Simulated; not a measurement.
**K3Na3Rh4: what a guessed cell relaxes into**

Aim: relax a trial structure of K3Na3Rh4 and see where it ends.

Computed with an electronic-structure code (DFT PBE, scalar-relativistic, plane waves, PAW, unless a step's input says otherwise).

### Step 1. Starting point

It takes space group P6/mmm (No. 191, hexagonal). The conventional cell has a = 5.255 Å, b = 5.255 Å, c = 10.996 Å, α = 90.00°, β = 90.00°, γ = 120.00°. K (site symmetry 6/mmm) has 6 Rh at 2.63 Å and 2 K at 2.81 Å in its first shell of neighbours. K (site symmetry 6mm) is surrounded by 1 Rh at 2.69 Å and 1 K at 2.81 Å. Around Na (site symmetry mmm) lie 4 Na at 2.63 Å and 2 Rh at 2.63 Å. Rh (site symmetry mmm) has 4 Rh at 2.63 Å and 2 K at 2.63 Å in its first shell of neighbours. Rh (site symmetry 6/mmm) is surrounded by 6 Na at 2.63 Å and 2 K at 2.69 Å.

Coordinates:

```cif
data_structure
_symmetry_space_group_name_H-M 'P 1'
_symmetry_Int_Tables_number 1
_cell_length_a 5.2554
_cell_length_b 5.2554
_cell_length_c 10.9960
_cell_angle_alpha 90.000
_cell_angle_beta 90.000
_cell_angle_gamma 120.000
_cell_volume 263.01
loop_
_atom_site_label
_atom_site_type_symbol
_atom_site_fract_x
_atom_site_fract_y
_atom_site_fract_z
_atom_site_occupancy
K1 K 0.00000 0.00000 0.00000 1
K2 K 0.00000 0.00000 0.25570 1
K3 K 0.00000 0.00000 0.74430 1
Na1 Na 0.50000 0.00000 0.50000 1
Na2 Na 0.00000 0.50000 0.50000 1
Na3 Na 0.50000 0.50000 0.50000 1
Rh1 Rh 0.50000 0.00000 0.00000 1
Rh2 Rh 0.00000 0.50000 0.00000 1
Rh3 Rh 0.50000 0.50000 0.00000 1
Rh4 Rh 0.00000 0.00000 0.50000 1
```

A structure generator made this guess: random cell by space group and Wyckoff sites (P6/mmm, No. 191). Lengths come from tabulated atomic sizes and are only a guess.

### Step 2. A first look at the guess

input.yaml

```yaml
crystal:
  lattice:
    - [5.255365, 0.0, 0.0]
    - [-2.6276825, 4.55127959, 0.0]
    - [0.0, 0.0, 10.99603279]
  atoms:
    - { symbol: K, position: [0.0, 0.0, 0.0] }
    - { symbol: K, position: [0.0, 0.0, 0.25570251] }
    - { symbol: K, position: [0.0, 0.0, 0.74429749] }
    - { symbol: Na, position: [0.5, 0.0, 0.5] }
    - { symbol: Na, position: [0.0, 0.5, 0.5] }
    - { symbol: Na, position: [0.5, 0.5, 0.5] }
    - { symbol: Rh, position: [0.5, 0.0, 0.0] }
    - { symbol: Rh, position: [0.0, 0.5, 0.0] }
    - { symbol: Rh, position: [0.5, 0.5, 0.0] }
    - { symbol: Rh, position: [0.0, 0.0, 0.5] }
basis:
  ecutwfc: 420
kpoints:
  mp_grid: { grid: [6, 6, 2] }
hamiltonian:
  xc: pbe
scf:
  occupations: { method: gaussian, width: 0.1 }
  lower_state_search: "off"
output:
  forces: true
  stress: true
  eigenvalues: true
```

Run with:

```sh
dft run input.yaml --threads 1 --pin off --max-ram 2560MiB --backend cpu --events-out ev --progress --plain --runs-dir out
```

Log, shortened:

```text
[...]
SCF converged after 10 iterations
Free energy (F): -34673.437731 eV
[...]
E sigma→0 (E₀):  -34673.410991 eV
Entropy (-TS):   -0.053479 eV (-5.348 meV/atom)
Fermi energy:    6.817686 eV
[...]
--- Forces (eV/Å), atoms counted from 1 ---
  atom   1  K     -0.00000000    -0.00000000    -0.00000000
  atom   2  K      0.00000000     0.00000000    -0.70893060
  atom   3  K     -0.00000000     0.00000000     0.70893060
  atom   4  Na     0.00000000    -0.00000000     0.00000000
  atom   5  Na     0.00000000     0.00000000     0.00000000
  atom   6  Na     0.00000000     0.00000000     0.00000000
  atom   7  Rh     0.00000000     0.00000000    -0.00000000
  atom   8  Rh     0.00000000     0.00000000     0.00000000
[...]
--- Stress (GPa, compression-positive) ---
       10.073478       0.000000      -0.000000
       -0.000000      10.073478       0.000000
       -0.000000       0.000000       6.042617
  P = ⅓ Tr σ = 8.7299 GPa (87.299 kbar)
--- Band table (eV; the first three rows and the last of 14) ---
[...]
```

Run time: 12 s. Hardware: 1 thread of Intel Xeon at 2.80GHz (Skylake/Cascade Lake), shared host; peak memory 0.65 GiB.

Read-out: pressure 8.7 GPa, largest force 0.71 eV/Å, gap on this mesh none (metal). A guess like this is first relaxed loosely on the coarse mesh.

### Step 3. Rough relaxation on the coarse mesh

input.yaml: that of step 2 with these lines changed.

```diff
@@ -29 +29,6 @@
   eigenvalues: true
+relax:
+  adjacent_minimum: "off"
+  f_tol: 0.04
+  max_steps: 70
+  cell: { stress_tol: 0.4 }
```

Run with:

```sh
dft run input.yaml --threads 1 --pin off --max-ram 2560MiB --backend cpu --events-out ev --progress --plain --runs-dir out
```

Log:

```text
Warning: RAYON_NUM_THREADS=1 ignored (pool sized by the plan → 1); use --threads N
Engine: dft, x86_64-unknown-linux-gnu
Pseudopotentials: kind: paw
Pseudopotential: K, paw, valence charge 9, recommended cutoff 420 eV (normal), K.paw
Pseudopotential: Na, paw, valence charge 9, recommended cutoff 420 eV (normal), Na.paw
Pseudopotential: Rh, paw, valence charge 17, recommended cutoff 420 eV (normal), Rh.paw
Functional definition: PBE
  parameter kappa = 0.804
  parameter beta = 0.06672455060314922
  exchange = pbe_x(kappa = kappa, mu = beta*pi^2/3)
  correlation = pbe_c(beta = beta)
Crystal: 10 atoms, lattice volume = 263.010 Å³
Basis set: ecut = 420 eV, 5191 PW (Γ), exchange–correlation on 72×72×150 points (8 copies of the dense FFT grid, shifted against one another)
Bands: 74, of which v1, the nominal top of the filled ones, is band 61 counted from 1 (60 counted from 0)
Symmetry: 24 space group operations
Space group: P6/mmm (ITA 191), of the structure as read, at distance tolerance 6.4e-5 Å
k-points: 14 of 72
Non-local potential: K, projectors of the file, l = 0: 3, l = 1: 2, l = 2: 2
Non-local potential: Na, projectors of the file, l = 0: 3, l = 1: 2, l = 2: 1
Non-local potential: Rh, projectors of the file, l = 0: 3, l = 1: 2, l = 2: 2, l = 3: 1
PAW form: soft (Blöchl's): semilocal exchange-correlation on the pseudo side does not see the compensation charge
PAW one-centre angular grid: K, 110 points (default); XC on 64 Gauss nodes
PAW one-centre angular grid: Na, 110 points (default); XC on 64 Gauss nodes
PAW one-centre angular grid: Rh, 590 points (default); XC on 64 Gauss nodes
Initial density: superposition of atomic densities (neutral atoms: chi_scale 0, normalization atom), corrected by the library's trained network
Initial wavefunctions: pseudopotential atomic-orbital guess
Functional: x = pbe(κ = 0.804, μ = 0.2195149727645171), c = pbe(β = 0.06672455060314922)
SCF iter   1: F=—  HF=-34673.569277 eV  |F-HF|=—  |Δ(HF+E_count)|=         —  Δρ=1.66e-2  dr2=3.25e0  ethr=1.77e-3  ⟨swp⟩=6.1  Hψ=3811  notcnv=0  defer=6
preconditioner: auto → LDOS  [metal: Δε(μ)=0.038 eV  Ē_g=8.090 eV  σ=0.100 eV  W_gap=0.20  n_scr=56 (ndim 8)  ℏωp=17.7 eV  f_vac=0.214  D(μ)=11.61/eV (n_scr^D=110)  β→1.0]
SCF iter   2: F=—  HF=-34673.490334 eV  |F-HF|=—  |Δ(HF+E_count)|=   7.89e-2  Δρ=9.80e-3  dr2=7.34e-1  ethr=1.77e-3  ⟨swp⟩=2.1  Hψ=1432  notcnv=0  defer=69
SCF iter   3: F=—  HF=-34673.467837 eV  |F-HF|=—  |Δ(HF+E_count)|=   2.25e-2  Δρ=7.64e-3  dr2=3.33e-1  ethr=6.02e-4  ⟨swp⟩=2.1  Hψ=1701  notcnv=0  defer=68
SCF iter   4: F=—  HF=-34673.438105 eV  |F-HF|=—  |Δ(HF+E_count)|=   2.97e-2  Δρ=1.53e-3  dr2=3.11e-2  ethr=2.73e-4  ⟨swp⟩=2.0  Hψ=1410  notcnv=0  defer=66
SCF iter   5: F=—  HF=-34673.437799 eV  |F-HF|=—  |Δ(HF+E_count)|=   3.06e-4  Δρ=9.31e-4  dr2=4.90e-3  ethr=2.55e-5  ⟨swp⟩=1.1  Hψ=986  notcnv=0  defer=66
SCF iter   6: F=—  HF=-34673.437527 eV  |F-HF|=—  |Δ(HF+E_count)|=   2.72e-4  Δρ=3.70e-4  dr2=2.56e-3  ethr=4.02e-6  ⟨swp⟩=1.0  Hψ=969  notcnv=0  defer=66
SCF iter   7: F=—  HF=-34673.437396 eV  |F-HF|=—  |Δ(HF+E_count)|=   1.31e-4  Δρ=2.11e-4  dr2=6.63e-4  ethr=2.09e-6  ⟨swp⟩=1.0  Hψ=969  notcnv=0  defer=66
SCF iter   8: F=—  HF=-34673.437385 eV  |F-HF|=—  |Δ(HF+E_count)|=   1.12e-5  Δρ=6.17e-5  dr2=5.75e-5  ethr=5.44e-7  ⟨swp⟩=1.0  Hψ=969  notcnv=0  defer=66
SCF iter   9: F=—  HF=-34673.437731 eV  |F-HF|=—  |Δ(HF+E_count)|=   3.46e-4  Δρ=1.33e-5  dr2=1.62e-6  ethr=4.71e-8  ⟨swp⟩=2.0  Hψ=1352  notcnv=0  defer=66
SCF iter  10: F=-34673.437731 eV  HF=-34673.437731 eV  |F-HF|=3.96e-8  |Δ(HF+E_count)|=   9.23e-9  Δρ=4.14e-6  dr2=5.67e-8  ethr=8.20e-11  ⟨swp⟩=9.9  Hψ=4370  notcnv=0
SCF 1 converged in 10 iterations: F = -34673.437731 eV  dr2 = 5.67e-8
relax step   1: F+E_penalty+E_count = -34673.43773082 eV  Δ(F+E_penalty+E_count) = +0.000e0 eV  max|allowed force component| = 7.089e-1 eV/Å  Δτ_max = 0.0000 Å  P = +8.730 GPa  Ω = 263.010 Å³  (10 SCF iters, dr2 threshold 1.00e-7 eV, accepted)
[... from here on, the SCF cycles and remarks between the steps are left out ...]
relax step   2: F+E_penalty+E_count = -34674.78984286 eV  Δ(F+E_penalty+E_count) = -1.352e0 eV  max|allowed force component| = 9.945e-2 eV/Å  Δτ_max = 0.0649 Å  P = +2.608 GPa  Ω = 302.406 Å³  energy of the carried Pulay correction = -5.275e-3 eV  (12 SCF iters, dr2 threshold 1.00e-6 eV, accepted)
relax step   3: F+E_penalty+E_count = -34675.04148360 eV  Δ(F+E_penalty+E_count) = -2.516e-1 eV  max|allowed force component| = 2.516e-2 eV/Å  Δτ_max = 0.0003 Å  P = +0.627 GPa  Ω = 327.096 Å³  energy of the carried Pulay correction = -8.225e-3 eV  (17 SCF iters, dr2 threshold 1.00e-6 eV, accepted)
relax step   4: F+E_penalty+E_count = -34675.07140273 eV  Δ(F+E_penalty+E_count) = -2.992e-2 eV  max|allowed force component| = 1.488e-2 eV/Å  Δτ_max = 0.0053 Å  P = -0.005 GPa  Ω = 338.032 Å³  energy of the carried Pulay correction = -9.455e-3 eV  (11 SCF iters, dr2 threshold 1.00e-6 eV, accepted)
relax step   5: F+E_penalty+E_count = -34675.11016707 eV  Δ(F+E_penalty+E_count) = -3.876e-2 eV  max|allowed force component| = 1.484e-2 eV/Å  Δτ_max = 0.0000 Å  P = +0.253 GPa  Ω = 338.032 Å³  stress off target by 5.86e-1 GPa  SCF on the basis re-selected at this cell (its energy is not comparable with the rows above)  (10 SCF iters)
relax step   6: F+E_penalty+E_count = -34675.12296548 eV  Δ(F+E_penalty+E_count) = -1.280e-2 eV  max|allowed force component| = 6.031e-3 eV/Å  Δτ_max = 0.0017 Å  P = +0.066 GPa  Ω = 344.009 Å³  energy of the carried Pulay correction = -5.373e-4 eV  (10 SCF iters, dr2 threshold 8.60e-7 eV, accepted)
relax step   7: F+E_penalty+E_count = -34675.12342134 eV  Δ(F+E_penalty+E_count) = -4.559e-4 eV  max|allowed force component| = 5.993e-3 eV/Å  Δτ_max = 0.0000 Å  P = +0.062 GPa  Ω = 344.009 Å³  stress off target by 2.29e-1 GPa  SCF on the basis re-selected at this cell (its energy is not comparable with the rows above)  (9 SCF iters)
basis re-selected at this cell: Δ(F+E_penalty+E_count) = -4.559e-4 eV, ΔP = -0.005 GPa vs the last step (what re-selecting the basis moved, of the pressure what is left beyond the Pulay correction that the steps carried, after the strain that the cell walked since its last selection, with what the two solves' SCF thresholds leave and, on support functions, any second-order correction that the steps lacked; it is no measure of the basis error at this ecutwfc). This SCF's stress stands 2.29e-1 GPa from its target on what of the cell is left free (relax.cell.stress_tol is 4.00e-1 GPa) and its largest allowed force component is 5.99e-3 eV/Å (relax.f_tol is 4.00e-2 eV/Å): within both
SCF converged after 9 iterations
Free energy (F): -34675.123421 eV
Harris-Foulkes:  -34675.123421 eV  (|F-HF|=1.63e-9)
Internal energy: -34675.070630 eV  (E = F + TS)
E sigma→0 (E₀):  -34675.097026 eV
Entropy (-TS):   -0.052792 eV (-5.279 meV/atom)
Fermi energy:    4.439750 eV
--- Per-component energies (eV) ---
  E_band       = -2392.562648
  E_kinetic    = 3422.934032
  E_local      = -22433.301776  (includes V_loc(G=0)·N_el)
  E_nonlocal   = 1826.540907
  E_hartree    = 8921.747787
  E_xc         = -1400.478508
  E_vxc        = -1745.695863  (∫ρ·V_xc dr)
  E_paw        = -17492.634845  (= ΣΔE_a)
  E_vpaw       = -1306.538535  (= ΣTr[D̂ρ^β])
  E_aug_tail   = 0.003489  (compensation charges beyond the density's cutoff)
  E_ewald      = -7519.881715
  E_smearing   = -0.052792  (= −TS)
  E_closure    = 0.000000  (closes the sum)
  Σ components = -34675.123421   (vs F -34675.123421, Δ=0.00e0)
--- Forces (eV/Å), atoms counted from 1 ---
  atom   1  K      0.00000000     0.00000000     0.00000000
  atom   2  K      0.00000000     0.00000000    -0.00599308
  atom   3  K     -0.00000000    -0.00000000     0.00599308
  atom   4  Na     0.00000000    -0.00000000     0.00000000
  atom   5  Na     0.00000000     0.00000000     0.00000000
  atom   6  Na     0.00000000     0.00000000     0.00000000
  atom   7  Rh     0.00000000     0.00000000     0.00000000
  atom   8  Rh     0.00000000     0.00000000     0.00000000
  atom   9  Rh    -0.00000000    -0.00000000     0.00000000
  atom  10  Rh     0.00000000    -0.00000000     0.00000000
  max |Σ_I F_I| component: 8.67e-19 eV/Å
--- Stress (GPa, compression-positive) ---
       -0.021828       0.000000       0.000000
        0.000000      -0.021828       0.000000
        0.000000       0.000000       0.228840
  P = ⅓ Tr σ = 0.0617 GPa (0.617 kbar)
--- Band table (eV; the first three rows and the last of 14) ---
  k-point 0: bands = ["-72.8285", "-72.7974", "-72.7974", "-71.7052", "-48.0640", "-48.0284", "-48.0284", "-41.1441", "-40.9004", "-40.9004", "-40.6631", "-40.6631", "-40.5840", "-40.5763", "-40.5495", "-40.5495", "-39.7455", "-39.7455", "-39.5575", "-26.7020", "-26.6998", "-25.3431", "-20.2617", "-20.0422", "-20.0422", "-19.9888", "-19.9407", "-19.9407", "-19.8754", "-19.8754", "-19.8262", "-10.3210", "-10.2125", "-10.1874", "-10.1874", "-10.1853", "-10.1853", "-8.9750", "-8.9750", "-8.9366", "0.5384", "1.5506", "1.6103", "1.6103", "2.1195", "2.1974", "2.8323", "2.8323", "3.0839", "3.7046", "3.7046", "4.0430", "4.0430", "4.0615", "4.0615", "4.1025", "4.1443", "4.2839", "4.2839", "4.4857", "4.6627", "4.6627", "5.8171", "6.0053", "6.8266", "7.2862", "7.3025", "7.3025", "7.6553", "8.3666", "8.8088", "8.8088", "8.8554", "8.8554"]
[... 3 lines left out ...]
--- Relaxed structure (5 steps of the walk, 5 accepted, 2 SCFs on fresh bases) ---
  F+E_penalty+E_count = -34675.12342134 eV   max|allowed force component| = 5.993e-3 eV/Å   (the final SCF, on the basis selected at the relaxed cell)
  cell:  # Å, volume = 344.0091 Å³
    - [5.638129410923117, -3.3701141686417566e-33, -7.582756879443952e-33]
    - [-2.8190647054615585, 4.882763299683611, 5.2506806815707935e-33]
    - [-1.0577158559730396e-32, 3.525719519910132e-33, 12.495946477544921]
  atoms:
    - { symbol: K, position: [-2.7130801159686733e-33, -2.8849971448095175e-35, -4.874944549776855e-35] }
    - { symbol: K, position: [7.595358607576663e-33, 9.058318002419543e-36, 0.2504542652656852] }
    - { symbol: K, position: [7.601469685368122e-33, 5.754566497400815e-35, 0.749545734734315] }
    - { symbol: Na, position: [0.5, -7.29293777859029e-35, 0.5] }
    - { symbol: Na, position: [7.574838056461594e-34, 0.5, 0.5] }
    - { symbol: Na, position: [0.5, 0.5, 0.5] }
    - { symbol: Rh, position: [0.5, -1.5447627951084732e-34, -4.4370752788388145e-35] }
    - { symbol: Rh, position: [3.1740318466949205e-67, 0.5, -5.838256945840478e-37] }
    - { symbol: Rh, position: [0.5, 0.5, 2.335302778336191e-36] }
    - { symbol: Rh, position: [-2.9166547768189458e-33, 9.6335542551279e-35, 0.5] }
```

Run time: 2.5 min. Hardware: 1 thread of Intel Xeon at 2.80GHz (Skylake/Cascade Lake), shared host; peak memory 0.76 GiB.

Relaxation path:

```csv
step,E - E(step 1) (eV/cell),largest force component (eV/Å),pressure (GPa),volume (Å³)
1,0.0000,0.7089,8.73,263.01
2,-1.3521,0.0994,2.61,302.41
3,-1.6038,0.0252,0.63,327.10
4,-1.6337,0.0149,0.00,338.03
5,-1.6724,0.0148,0.25,338.03
6,-1.6852,0.0060,0.07,344.01
7,-1.6857,0.0060,0.06,344.01
```

Step 1 is the start. Steps 5, 7 each repeat the geometry before them on a plane-wave basis chosen anew, so the energy can jump there without any move.

|  | before | after | change |
| --- | --- | --- | --- |
| a (Å) | 5.255 | 5.638 | +7.3 % |
| b (Å) | 5.255 | 5.638 | +7.3 % |
| c (Å) | 10.996 | 12.496 | +13.6 % |
| volume (Å³/atom) | 26.30 | 34.40 | +30.8 % |
| shortest distance (Å) | 2.628 | 2.819 | +7.3 % |
| space group (0.01 Å) | P6/mmm | P6/mmm | same |

Forces and stress were held to the start's 24 operations: a distortion of lower symmetry was not tested.

### Step 4. Spin check on a coarse mesh

input.yaml

```yaml
crystal:
  lattice:
    - [5.6381294109, 0.0, 0.0]
    - [-2.8190647055, 4.8827632997, 0.0]
    - [0.0, 0.0, 12.4959464775]
  atoms:
    - { symbol: K, position: [0.0, 0.0, 0.0] }
    - { symbol: K, position: [0.0, 0.0, 0.2504542653] }
    - { symbol: K, position: [0.0, 0.0, 0.7495457347] }
    - { symbol: Na, position: [0.5, 0.0, 0.5] }
    - { symbol: Na, position: [0.0, 0.5, 0.5] }
    - { symbol: Na, position: [0.5, 0.5, 0.5] }
    - { symbol: Rh, position: [0.5, 0.0, 0.0], spin: 1.0 }
    - { symbol: Rh, position: [0.0, 0.5, 0.0], spin: 1.0 }
    - { symbol: Rh, position: [0.5, 0.5, 0.0], spin: 1.0 }
    - { symbol: Rh, position: [0.0, 0.0, 0.5], spin: 1.0 }
basis:
  ecutwfc: 420
kpoints:
  mp_grid: { grid: [6, 6, 2] }
hamiltonian:
  xc: pbe
scf:
  occupations: { method: gaussian, width: 0.1 }
  lower_state_search: "off"
output:
  forces: true
  stress: true
  eigenvalues: true
  populations: true
magnetization:
  spin_polarized: true
```

Run with:

```sh
dft run input.yaml --threads 1 --pin off --max-ram 2560MiB --backend cpu --events-out ev --progress --plain --runs-dir out
```

Log, shortened:

```text
[...]
SCF converged after 26 iterations
an eigenvalue changed by more than its tolerance at an iteration that met the thresholds in force, so the SCF went on 1 time: the last check found none over its tolerance
Magnetization: 3.4256 μB (62.7128 up, 59.2872 down)
Absolute magnetization: 3.6623 μB (∫|ρ↑−ρ↓|, with the PAW one-centre terms)
[...]
--- Löwdin populations: 10 sites ---
  site symbol       q [e]    m [muB]
     0      K      8.3531    -0.0002
     1      K      8.3726    -0.0451
     2      K      8.3726    -0.0451
     3     Na      8.6989    -0.0008
     4     Na      8.6989    -0.0008
     5     Na      8.6989    -0.0008
     6     Rh     17.3143     1.1924
     7     Rh     17.3143     1.1924
     8     Rh     17.3143     1.1924
     9     Rh     18.1157    -0.0040
  spilling = 0.006119 (of n_electrons = 122.000000)
```

Wall time 85 s (1 thread of Intel Xeon at 2.80GHz (Skylake/Cascade Lake), shared host); peak memory 1 GiB.

By site:

```
atom  moment in the atom's sphere (μB)  Löwdin electrons
  K1                              0.01              8.35
  K2                              0.00              8.37
  K3                              0.00              8.37
 Na4                              0.00              8.70
 Na5                              0.00              8.70
 Na6                              0.00              8.70
 Rh7                              1.10             17.31
 Rh8                              1.10             17.31
 Rh9                              1.10             17.31
Rh10                              0.00             18.12
```

The Löwdin counts miss 0.75 of the 122 electrons, which the atomic orbitals do not span, so they are no charges.

The same cell is solved with trial moments on Rh. The largest site moment that stays is 1.10 μB and the cell's total 3.43 μB. The workflow keeps spin only above 0.25 μB on a site, so spin is kept from here on.

(Part 1 of 3 ends here.)
